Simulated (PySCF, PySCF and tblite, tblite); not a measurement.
# C6H11NS: conformers and averaged spectra, part 4 of 4

PySCF and tblite. Atoms count from 0. Earlier steps stand in the parts before.

## Step 14: Averages: properties at PBE0/pcSseg-1

Job settings and geometry (Å):

```
{"job": {"study": "conf", "smiles": "NCC1=CSCCC1", "search": {"seed": 9026, "n_embed": 150, "ff_keep": 22, "window": 3.0, "nmax": 10, "temps": [150, 200, 250, 298.15, 400], "t_ref": 298.15, "order": 0.0005}, "level": {"nmr": {"xc": "PBE0", "basis": "pcSseg-1"}}, "kind": "conf"}, "charge": 0, "multiplicity": 1}
N      2.418067     0.270770     1.003629
C      2.007376    -0.213803    -0.310668
C      0.506231    -0.331130    -0.352822
C     -0.078199    -1.512692    -0.514006
S     -1.796378    -1.829909    -0.605185
C     -2.443296    -0.126078    -0.619605
C     -1.661624     0.756860     0.335869
C     -0.232018     0.961288    -0.154203
H      2.156882    -0.404149     1.715548
H      3.425279     0.384071     1.038000
H      2.330392     0.533249    -1.044292
H      2.462170    -1.180093    -0.583218
H      0.489530    -2.424051    -0.620049
H     -3.490546    -0.209160    -0.330810
H     -2.380732     0.244952    -1.643189
H     -1.648546     0.293638     1.324776
H     -2.163272     1.723826     0.419689
H      0.330498     1.553592     0.570369
H     -0.241619     1.518068    -1.097640
```

Standard output:

```text
conformer  sym    E(xTB)   E(DFT)   G(298.15 K)  weight  dipole/D
    1     C1      0.000    1.115    1.208   0.0452    2.034
    2     C1      0.029    0.099    0.195   0.2496    1.713
    3     C1      0.167    0.763    0.803   0.0895    2.141
    4     C1      0.324    0.000    0.000   0.3471    1.335
    5     C1      0.810    0.475    0.398   0.1772    1.291
    6     C1      1.778    0.941    0.812   0.0882    2.814
    7     C1      1.966    3.121    3.006   0.0022    2.697
    8     C1      2.121    3.676    3.484   0.0010    2.884

mean shielding (ppm) by class
class atoms           150 K      200 K      250 K   298.15 K      400 K
  0 N  0             229.72    229.665    229.533    229.407    229.204
  1 C  1            131.543    131.344    131.209    131.119    131.004
  2 C  2             47.961     47.994     48.031     48.064     48.125
  3 C  3              64.13     64.195     64.204     64.194     64.148
  4 S  4            490.218    490.323    490.413    490.483    490.593
  5 C  5            153.944    153.984    154.012    154.032    154.062
  6 C  6            161.224    161.251    161.267    161.275    161.284
  7 C  7            158.166    157.897    157.722    157.606    157.454
  8 H  8,9           31.235     31.223     31.213     31.206     31.196
  9 H  10,11         28.328     28.333     28.337      28.34     28.345
 10 H  12            25.792     25.781      25.77     25.761     25.747
 11 H  13,14         28.911     28.913     28.914     28.914     28.915
 12 H  15,16         29.823     29.819     29.817     29.816     29.813
 13 H  17,18         29.343     29.378     29.401     29.418     29.443
```

Wall time 4.7 min (1 thread of Arm Neoverse V2, shared host). This counts the runs that the step sums up.

The search (ETKDG and KDG, MMFF94s, GFN2-xTB) embedded 150 structures, kept 8 distinct ones after the force field and 8 after xTB; 8 were carried on (window 3.0 kcal/mol at the search's own energies). Energies: PBE0/pcSseg-1 with D3(BJ).

The conformers at 298 K:

| no. | group | mirror pair | ΔE xTB | ΔE DFT | ΔG | weight (%) | μ (D) | H8–N0–C1–C2 (°) | N0–C1–C2–C7 (°) | A, B, C (GHz) |
| --- | --- | --- | --- | --- | --- | --- | --- | --- | --- | --- |
| 1 | C1 | yes | 0.00 | 1.11 | 1.21 | 4.5 | 2.03 | 61 | 82 | 3.12, 1.16, 0.93 |
| 2 | C1 | yes | 0.03 | 0.10 | 0.20 | 25.0 | 1.71 | -62 | -174 | 3.02, 1.19, 0.89 |
| 3 | C1 | yes | 0.17 | 0.76 | 0.80 | 8.9 | 2.14 | -60 | 70 | 3.12, 1.14, 0.92 |
| 4 | C1 | yes | 0.32 | 0.00 | 0.00 | 34.7 | 1.33 | 63 | 62 | 3.24, 1.15, 0.92 |
| 5 | C1 | yes | 0.81 | 0.47 | 0.40 | 17.7 | 1.29 | -63 | -62 | 3.15, 1.15, 0.93 |
| 6 | C1 | yes | 1.78 | 0.94 | 0.81 | 8.8 | 2.81 | -176 | -170 | 3.01, 1.21, 0.90 |
| 7 | C1 | yes | 1.97 | 3.12 | 3.01 | 0.2 | 2.70 | -176 | -66 | 3.18, 1.14, 0.92 |
| 8 | C1 | yes | 2.12 | 3.68 | 3.48 | 0.1 | 2.88 | 60 | -85 | 3.14, 1.16, 0.93 |

Energies in kcal/mol. ΔG holds xTB vibrations and rotation, symmetry numbers and mirror pairs.

Weights (%) by temperature:

| no. | 150 K | 200 K | 250 K | 298 K | 400 K |
| --- | --- | --- | --- | --- | --- |
| 4 | 52.2 | 44.0 | 38.5 | 34.7 | 29.6 |
| 2 | 27.8 | 27.2 | 26.1 | 25.0 | 23.1 |
| 5 | 12.6 | 15.5 | 17.0 | 17.7 | 18.1 |
| 3 | 3.3 | 5.6 | 7.6 | 8.9 | 10.8 |
| 6 | 3.2 | 5.5 | 7.4 | 8.8 | 10.9 |
| 1 | 0.9 | 2.1 | 3.4 | 4.5 | 6.4 |

How the weights hang on the way they are made:

| scheme | 4 | 2 | 5 | 3 | 6 | 1 | mean μ (D) |
| --- | --- | --- | --- | --- | --- | --- | --- |
| DFT free energy | 35 | 25 | 18 | 9 | 9 | 5 | 1.66 |
| DFT energy, symmetry counted | 34 | 29 | 15 | 9 | 7 | 5 | 1.66 |
| DFT energy alone | 34 | 29 | 15 | 9 | 7 | 5 | 1.66 |
| xTB energy, symmetry counted | 16 | 26 | 7 | 21 | 1 | 27 | 1.83 |
| xTB free energy | 17 | 24 | 9 | 21 | 2 | 25 | 1.83 |
| lowest conformer only | 100 | 0 | 0 | 0 | 0 | 0 | 1.33 |
| equal weights | 12 | 12 | 12 | 12 | 12 | 12 | 2.11 |
| conformers found from three starts alone | 0 | 0 | 0 | 66 | 0 | 34 | 2.10 |

Shifts against references run at the same level (¹H TMS 31.72, ³³S CS2 504, ¹⁵N NH3 267.7, ¹³C TMS 186.9 ppm of shielding), by class of atoms, at 298 K:

| atoms | environment | no. 4 | no. 2 | no. 5 | average |
| --- | --- | --- | --- | --- | --- |
| C2 | fully substituted alkene carbon | 138.5 | 140.2 | 138.9 | 138.9 |
| C3 | alkene CH | 124.7 | 118.4 | 124.5 | 122.7 |
| C1 | allylic sp3 CH2 bonded to N | 55.1 | 54.0 | 58.9 | 55.8 |
| C5 | sp3 CH2 bonded to S | 33.1 | 33.0 | 32.5 | 32.9 |
| C7 | allylic sp3 CH2 | 27.3 | 30.1 | 31.1 | 29.3 |
| C6 | sp3 CH2 in a ring | 25.9 | 25.5 | 25.6 | 25.7 |
| H12 | hydrogen on an alkene CH | 5.99 | 5.71 | 5.99 | 5.96 |
| H10, H11 | hydrogen on an allylic sp3 CH2 bonded to N | 3.45 | 3.24 | 3.50 | 3.38 |
| H13, H14 | hydrogen on an sp3 CH2 bonded to S | 2.80 | 2.83 | 2.76 | 2.80 |
| H17, H18 | hydrogen on an allylic sp3 CH2 | 2.63 | 1.93 | 2.45 | 2.30 |
| H15, H16 | hydrogen on an sp3 CH2 in a ring | 1.88 | 1.89 | 1.94 | 1.90 |
| H8, H9 | hydrogen on an amine nitrogen | 0.39 | 0.66 | 0.38 | 0.51 |
| N0 | amine nitrogen | 41.3 | 29.7 | 41.1 | 38.3 |
| S4 | sulfide sulfur | 14 | 14 | 13 | 13 |

Effective distances for nuclear Overhauser effects, ⟨r⁻⁶⟩^(−1/6) over all pairs of two classes (Å): H8···H10 2.51; H15···H17 2.55; H13···H15 2.59; H10···H12 2.73; H8···H12 2.82; H10···H17 2.86; H13···H17 3.10; H8···H17 3.43.

## Step 15: What came out

What follows sums up all 4 parts.

```
                           quantity                                                value
                         conformers  8; the first in weight is no. 4 (C1), 35 % at 298 K
            root-mean-square dipole                                               1.72 D
averaged ¹³C shifts (PBE0/pcSseg-1)             138.9, 122.7, 55.8, 32.9, 29.3, 25.7 ppm
 averaged ¹H shifts (PBE0/pcSseg-1)               5.96, 3.38, 2.80, 2.30, 1.90, 0.51 ppm
```

What this shows: Conformer 4 leads with 35 % at 298 K, and its share goes from 52 % at 150 K to 30 % at 400 K. xTB puts no. 1 lowest, DFT no. 4. Among conformers over 5 %, H12 differs by 0.81 ppm, while the average moves by 0.05 ppm from 150 to 400 K. Protons on O, N, S or Se exchange and bind to solvent, so their values hold for the lone molecule only.
